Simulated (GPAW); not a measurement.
# HfGe (P-6m2) in GPAW: convergence with bands over the usual count

Aim: find how far bands over the usual count must go before the results for HfGe settle, at PBEsol. This setting moves, with any that are tied to it; all else stays.

All numbers are computed with GPAW 26.7.0; they aren't measurements. Logs are shortened: lines on timing, memory, paths and dates and some standing lists are left out, and cuts for length are marked. The log counts tension as positive stress, the text compression.

## Step 1: The structure

Symmetry: P-6m2, No. 187, hexagonal system. Conventional cell: a = 3.934 Å, b = 3.934 Å, c = 3.510 Å, α = 90.00°, β = 90.00°, γ = 120.00°. Hf (site symmetry -6m2) is surrounded by 3 Ge at 2.27 Å. Ge (site symmetry -6m2) has 3 Hf at 2.27 Å as nearest neighbours.

The cell was built by a generator and needn't be a form met in nature.

## Step 2: With bands over the usual count 0.72

run.py reads:

```python
from ase.dft.bandgap import bandgap
from ase.io import read, write
from ase.units import GPa
from gpaw import GPAW, PW, setup_paths

setup_paths.insert(0, '.')

atoms = read('HfGe.xyz')

calc = GPAW(mode=PW(600),
            xc='PBEsol',
            kpts={'size': (6, 6, 6), 'gamma': True},
            occupations={'name': 'fermi-dirac', 'width': 0.05},
            nbands=13,
            convergence={'density': 1e-05, 'energy': 1e-05},
            maxiter=100,
            txt='gpaw.txt')
atoms.calc = calc
energy = atoms.get_potential_energy()
forces = atoms.get_forces()
stress = atoms.get_stress()
calc.write('gs.gpw')
write('result.traj', atoms)
print(f'Energy: {energy:.6f} eV')
print('Forces (eV/A):')
print(forces.round(4))
print('Stress (GPa):', (stress / GPa).round(3))
print('Fermi level:', round(calc.get_fermi_level(), 4), 'eV')
print(f'Gap: {bandgap(calc)[0]:.4f} eV, direct: {bandgap(calc, direct=True)[0]:.4f} eV')
```

HfGe.xyz reads:

```xyz
2
Lattice="3.9335093854 0.0000000000 0.0000000000 -1.9667546927 3.4065190538 0.0000000000 0.0000000000 0.0000000000 3.5096193900" Properties=species:S:1:pos:R:3 pbc="T T T"
Hf     0.0000000000      0.0000000000      1.7548096950
Ge    -0.0000000002      2.2710127026      1.7548096950
```

Potentials or basis: PAW data sets generated in the run's folder for this functional, pw.

Command:

```sh
$ gpaw-setup -f PBEsol Ge Hf
$ OMP_NUM_THREADS=1 python run.py
```

Wall time 12 s (1 thread of Intel Xeon Platinum 8488C (Sapphire Rapids), shared host); peak memory 0.16 GiB.

Results:

* Free energy: -9.0500 eV
* Pressure: 34.0 GPa
* Band gap on the k mesh: none (metal or under the smearing width)

## Step 3: With bands over the usual count 0.8

Edit run.py of step 2 so:

```diff
@@ -13,3 +13,3 @@
             occupations={'name': 'fermi-dirac', 'width': 0.05},
-            nbands=13,
+            nbands=14,
             convergence={'density': 1e-05, 'energy': 1e-05},
```

HfGe.xyz is that of step 2.

Potentials or basis: PAW data sets generated in the run's folder for this functional, pw.

Command:

```sh
$ gpaw-setup -f PBEsol Ge Hf
$ OMP_NUM_THREADS=1 python run.py
```

It took 12 s on 1 thread of Intel Xeon Platinum 8488C (Sapphire Rapids), shared host; peak memory 0.16 GiB.

Results (log left out):

- Free energy: -9.0500 eV
- Pressure: 34.0 GPa
- Band gap on the k mesh: none (metal or under the smearing width)

## Step 4: With bands over the usual count 0.9

Edit run.py of step 3 so:

```diff
@@ -13,3 +13,3 @@
             occupations={'name': 'fermi-dirac', 'width': 0.05},
-            nbands=14,
+            nbands=16,
             convergence={'density': 1e-05, 'energy': 1e-05},
```

HfGe.xyz is that of step 3.

Command:

```sh
$ gpaw-setup -f PBEsol Ge Hf
$ OMP_NUM_THREADS=1 python run.py
```

It took 13 s on 1 thread of Intel Xeon Platinum 8488C (Sapphire Rapids), shared host; peak memory 0.16 GiB.

The run converged. Its results:

```
Free energy            : -9.0500 eV
Pressure               : 34.0 GPa
Band gap on the k mesh : none (metal or under the smearing width)
```

## Step 5: With bands over the usual count 1

Edit run.py of step 4 so:

```diff
@@ -13,3 +13,3 @@
             occupations={'name': 'fermi-dirac', 'width': 0.05},
-            nbands=16,
+            nbands=18,
             convergence={'density': 1e-05, 'energy': 1e-05},
```

HfGe.xyz is that of step 4.

Command:

```sh
$ gpaw-setup -f PBEsol Ge Hf
$ OMP_NUM_THREADS=1 python run.py
```

Run time: 14 s. Hardware: 1 thread of Intel Xeon Platinum 8488C (Sapphire Rapids), shared host; peak memory 0.16 GiB.

The run converged. Its results:

| Item | Value |
| --- | --- |
| Free energy | -9.0500 eV |
| Pressure | 34.0 GPa |
| Band gap on the k mesh | none (metal or under the smearing width) |

## Step 6: With bands over the usual count 1.3

Edit run.py of step 5 so:

```diff
@@ -13,3 +13,3 @@
             occupations={'name': 'fermi-dirac', 'width': 0.05},
-            nbands=18,
+            nbands=23,
             convergence={'density': 1e-05, 'energy': 1e-05},
```

HfGe.xyz is that of step 5.

Potentials or basis: PAW data sets generated in the run's folder for this functional, pw.

Command:

```sh
$ gpaw-setup -f PBEsol Ge Hf
$ OMP_NUM_THREADS=1 python run.py
```

Wall time 16 s (1 thread of Intel Xeon Platinum 8488C (Sapphire Rapids), shared host); peak memory 0.16 GiB.

It converged, with:

```
Free energy            : -9.0500 eV
Pressure               : 34.0 GPa
Band gap on the k mesh : none (metal or under the smearing width)
```

## Step 7: With bands over the usual count 1.7

Edit run.py of step 6 so:

```diff
@@ -13,3 +13,3 @@
             occupations={'name': 'fermi-dirac', 'width': 0.05},
-            nbands=23,
+            nbands=30,
             convergence={'density': 1e-05, 'energy': 1e-05},
```

HfGe.xyz is that of step 6.

Command:

```sh
$ gpaw-setup -f PBEsol Ge Hf
$ OMP_NUM_THREADS=1 python run.py
```

It took 19 s on 1 thread of Intel Xeon Platinum 8488C (Sapphire Rapids), shared host; peak memory 0.17 GiB.

The run converged. Its results:

* Free energy: -9.0500 eV
* Pressure: 34.0 GPa
* Band gap on the k mesh: none (metal or under the smearing width)

## Step 8: With bands over the usual count 2.5

Edit run.py of step 7 so:

```diff
@@ -13,3 +13,3 @@
             occupations={'name': 'fermi-dirac', 'width': 0.05},
-            nbands=30,
+            nbands=44,
             convergence={'density': 1e-05, 'energy': 1e-05},
```

HfGe.xyz is that of step 7.

Potentials or basis: PAW data sets generated in the run's folder for this functional, pw.

Command:

```sh
$ gpaw-setup -f PBEsol Ge Hf
$ OMP_NUM_THREADS=1 python run.py
```

gpaw.txt:

```text
__  _  _
 | _ |_)|_||  |
 |__||  | ||/\| - 26.7.0

Input parameters:
  mode=PW(ecut=600.0),
  convergence={'density': 1e-05, 'energy': 1e-05},
  kpts=MonkhorstPack(size=(6, 6, 6), gamma=True),
  maxiter=100,
  nbands=44,
  occupations=Occupations(name='fermi-dirac', width=0.05),
  xc=XC(name='PBEsol')

Diagonalizing LCAO Hamiltonian
Converting LCAO to pw mode

         Ge
       Hf

Atoms  # Å, Bohr magnetons
|   | symbol |         x |        y |        z |    initial magnetic moments |
|---|--------|-----------|----------|----------|-----------------------------|
| 0 |     Hf |  0.000000 | 0.000000 | 1.754810 | ( 0.0000,  0.0000,  0.0000) |
| 1 |     Ge | -0.000000 | 2.271013 | 1.754810 | ( 0.0000,  0.0000,  0.0000) |

Unit cell  # Å
| periodic |         x |        y |        z |  lengths |     angles |
|----------|-----------|----------|----------|----------|------------|
|      yes |  3.933509 | 0.000000 | 0.000000 | 3.933509 |  90.000000 |
|      yes | -1.966755 | 3.406519 | 0.000000 | 3.933509 |  90.000000 |
|      yes |  0.000000 | 0.000000 | 3.509619 | 3.509619 | 120.000000 |

Number of symmetries: 12
Symmetry operations  # r_c * U_cc + t_c -> r_c
|    | kind |            matrix            |
|----|------|------------------------------|
|  0 |  σ   |  1, 1, 0,  0,-1, 0,  0, 0, 1 |
|  1 |  C2  |  1, 1, 0,  0,-1, 0,  0, 0,-1 |
|  2 |  E   |  1, 0, 0,  0, 1, 0,  0, 0, 1 |
|  3 |  σ   |  1, 0, 0,  0, 1, 0,  0, 0,-1 |
|  4 |  C3  |  0, 1, 0, -1,-1, 0,  0, 0, 1 |
|  5 |  S3  |  0, 1, 0, -1,-1, 0,  0, 0,-1 |
|  6 |  σ   |  0,-1, 0, -1, 0, 0,  0, 0, 1 |
|  7 |  C2  |  0,-1, 0, -1, 0, 0,  0, 0,-1 |
|  8 |  σ   | -1, 0, 0,  1, 1, 0,  0, 0, 1 |
|  9 |  C2  | -1, 0, 0,  1, 1, 0,  0, 0,-1 |
| 10 |  C3  | -1,-1, 0,  1, 0, 0,  0, 0, 1 |
| 11 |  S3  | -1,-1, 0,  1, 0, 0,  0, 0,-1 |

BZ-sampling:
  Number of BZ points: 216
  Number of IBZ points: 28

  Monkhorst-Pack size: [6, 6, 6]
  Monkhorst-Pack shift: [0.08333333333333333, 0.08333333333333333, 0.08333333333333333]

K-points  # in reciprocal-cell coordinates
|     |                                coordinates |     weight |
|-----|--------------------------------------------|------------|
|   0 | (  0.00000000,   0.00000000,   0.00000000) | 0.00462963 |
|   1 | (  0.00000000,   0.00000000,   0.16666667) | 0.00925926 |
|   2 | (  0.00000000,   0.00000000,   0.33333333) | 0.00925926 |
|   3 | (  0.00000000,   0.00000000,   0.50000000) | 0.00462963 |
|   4 | (  0.16666667,   0.00000000,   0.00000000) | 0.02777778 |
|   5 | (  0.16666667,   0.00000000,   0.16666667) | 0.05555556 |
|   6 | (  0.16666667,   0.00000000,   0.33333333) | 0.05555556 |
|   7 | (  0.16666667,   0.00000000,   0.50000000) | 0.02777778 |
|   8 | (  0.33333333,  -0.16666667,   0.00000000) | 0.02777778 |
|   9 | (  0.33333333,  -0.16666667,   0.16666667) | 0.05555556 |
| ... |                                            |            |
|  27 | (  0.50000000,   0.50000000,   0.50000000) | 0.01388889 |

Plane wave coefficients: 1590
Cutoff: 600.0 eV

Spin-components: 1 (collinear spins)
Bands:           44
Projectors:      11
Spin-degeneracy: 2
Datatype:        complex128

Parallelization:
  kpt:    1
  domain: 1
  band:   1

Density:
  Valence electrons: 16.0
  Components: 1
  Grid points: [24 24 20]
  Charge: 0.0  # |e|

Potential:
  Grid points: [24 24 20]

species:
  Hf:
    name:    Hafnium
    Z:       72.0
    valence: 12
    core:    60
    charge:  0.0  # [|e|]
    compensation charges:
      type: gauss
      rc: 0.41  # [Å]
      lmax: 2
    cutoffs:
      filter: 2.36  # [Å]
      core: 4.02  # [Å]
    projectors
    | kind |    occ | energy [eV] | rcut [Å] |
    |------|--------|-------------|----------|
    |   5s |  2.000 |     -66.855 |    1.397 |
    |   6s |  2.000 |      -5.120 |    1.397 |
    |   5p |  6.000 |     -35.615 |    1.307 |
    |   6p |  0.000 |      -1.375 |    1.307 |
    |   5d |  2.000 |      -2.724 |    1.334 |
    |    d |        |      24.487 |    1.334 |

    Using partial waves for Hf as LCAO basis

  Ge:
    name:    Germanium
    Z:       32.0
    valence: 4
    core:    28
    charge:  0.0  # [|e|]
    compensation charges:
      type: gauss
      rc: 0.32  # [Å]
      lmax: 2
    cutoffs:
      filter: 1.77  # [Å]
      core: 3.42  # [Å]
    projectors
    | kind |    occ | energy [eV] | rcut [Å] |
    |------|--------|-------------|----------|
    |   4s |  2.000 |     -11.738 |    1.005 |
    |   4p |  2.000 |      -3.898 |    1.005 |
    |    s |        |      15.473 |    1.005 |
    |    p |        |      23.314 |    1.005 |
    |    d |        |       0.000 |    1.005 |

    Using partial waves for Ge as LCAO basis

Reference energy: -466818.135256  # eV

eigensolver:
  PPCG
  Converge bands: occupied
  niter=2

density mixing:
  MSR1-Mixer
  Pratt-step length: 0.05
  Maximum mixing coefficient: 0.75
  Old densities: 10
  SVD Regularization: 0.005
  Good broyden scale: 1.0
  Trust region scale: 1.0
  Backstep threshold: 4.0
  History deletion threshold: 6.0
  Fourier metric: weight=20.0, sigma=0.015

occupation numbers:
  Fermi-Dirac:
    width: 0.0500  # eV

poisson solver:
  ecut: 4800.0  # eV

xc functional:
  name: PBEsol with 2 nearest neighbor stencil

convergence criteria:
- Maximum integral of absolute [dens]ity change: 1e-05 electrons / valence electron
- Maximum [total energy] change in last 3 cyles: 1e-05 eV / valence electron
- Maximum integral of absolute [eigenst]ate change: 4e-08 eV^2 / valence electron
maximum number of iterations: 100

SCF iterations
|iter     | |      energy | eigst |  dens |
|---------|-|-------------|-------|-------|
|iter:   1| |   -9.559437 | +0.31 |       |
|iter:   2| |   -9.471499 | -2.04 | -0.98 |
|iter:   3| |   -9.076633 | -2.16 | -1.02 |
|iter:   4| |   -9.039585 | -3.53 | -1.62 |
|iter:   5| |   -9.041927 | -4.59 | -2.05 |
|iter:   6| |   -9.042499 | -4.69 | -2.38 |
|iter:   7| |   -9.042507 | -6.66 | -3.30 |
|iter:   8| |   -9.042505c| -8.40c| -4.03 |
|iter:   9| |   -9.042505c| -8.29c| -4.60 |
|iter:  10| |   -9.042505c| -9.17c| -5.39c|

Converged in 10 steps
Energy contributions relative to reference atoms: (reference = -466818.135256)

Energy contributions:
  Kinetic:          70.220995
  Coulomb:         -59.603582
  Zero:             -0.498587
  External:          0.000000
  Xc:              -19.153814
  Entropy:          -0.015033
  Spinorbit:         0.000000
  ----------------------------
  Free energy:      -9.050022
  Extrapolated:     -9.042505

dipole moment: (-8.426578, -11.565793, 0.000095)  # |e|*Ang

Fermi level: 6.714
Eigenvalues  # (at kpt = [0.000, 0.000, 0.000])
| band index |      eig [eV] | occ [0-2] |
|------------|---------------|-----------|
|          0 |       -54.949 |     2.000 |
|          1 |       -23.983 |     2.000 |
|          2 |       -23.983 |     2.000 |
|          3 |       -23.870 |     2.000 |
|          4 |        -3.421 |     2.000 |
|          5 |         4.134 |     2.000 |
|          6 |         4.134 |     2.000 |
|          7 |         5.373 |     2.000 |
|          8 |         9.246 |     0.000 |
|          9 |         9.746 |     0.000 |
|         10 |         9.746 |     0.000 |
|         11 |        11.760 |     0.000 |
|         12 |        14.448 |     0.000 |
|         13 |        14.448 |     0.000 |
|         14 |        16.342 |     0.000 |
|         15 |        19.144 |     0.000 |
|        ... |               |           |
|         43 |        46.648 |     0.000 |

No gap
No difference between direct/indirect transitions

Forces  # eV/Ang
|        x |        y |       z |
|----------|----------|---------|
| -0.00000 | -0.00000 | 0.00000 |  # Hf   0
|  0.00000 |  0.00000 | 0.00000 |  # Ge   1

Stress tensor  # eV/Ang^3
|         x |         y |        z |
|-----------|-----------|----------|
| -0.357186 |  0.000000 | 0.000000 |
|  0.000000 | -0.357186 | 0.000000 |
|  0.000000 |  0.000000 | 0.077063 |

# Writing to gs.gpw (mode='')
```

stdout:

```text
Energy: -9.042505 eV
Forces (eV/A):
[[-0. -0.  0.]
 [ 0.  0.  0.]]
Stress (GPa): [-57.227 -57.227  12.347   0.      0.      0.   ]
Fermi level: 6.7138 eV
Gap: 0.0000 eV, direct: 0.0000 eV
```

Run time: 27 s. Hardware: 1 thread of Intel Xeon Platinum 8488C (Sapphire Rapids), shared host; peak memory 0.18 GiB.

What came out:

```
Free energy            : -9.0500 eV
Pressure               : 34.0 GPa
Band gap on the k mesh : none (metal or under the smearing width)
```

## Step 9: Result

| bands over the usual count | energy less the tightest run, at zero smearing (meV/atom) | SCF cycles | CPU time (s) | peak memory (GiB) |
| --- | --- | --- | --- | --- |
| 0.72 | 0.00 | 10 | 12 | 0.16 |
| 0.8 | 0.00 | 10 | 12 | 0.16 |
| 0.9 | 0.00 | 10 | 13 | 0.16 |
| 1 | 0.00 | 10 | 14 | 0.16 |
| 1.3 | 0.00 | 10 | 16 | 0.16 |
| 1.7 | 0.00 | 10 | 19 | 0.17 |
| 2.5 | 0.00 | 10 | 27 | 0.18 |

Against the tightest run, the energy stays within 1 meV/atom from 0.72 on. The tightest run that finished is the yardstick and may itself not be fully converged.

Caveats: the pressure on the cell as given is tens of GPa.
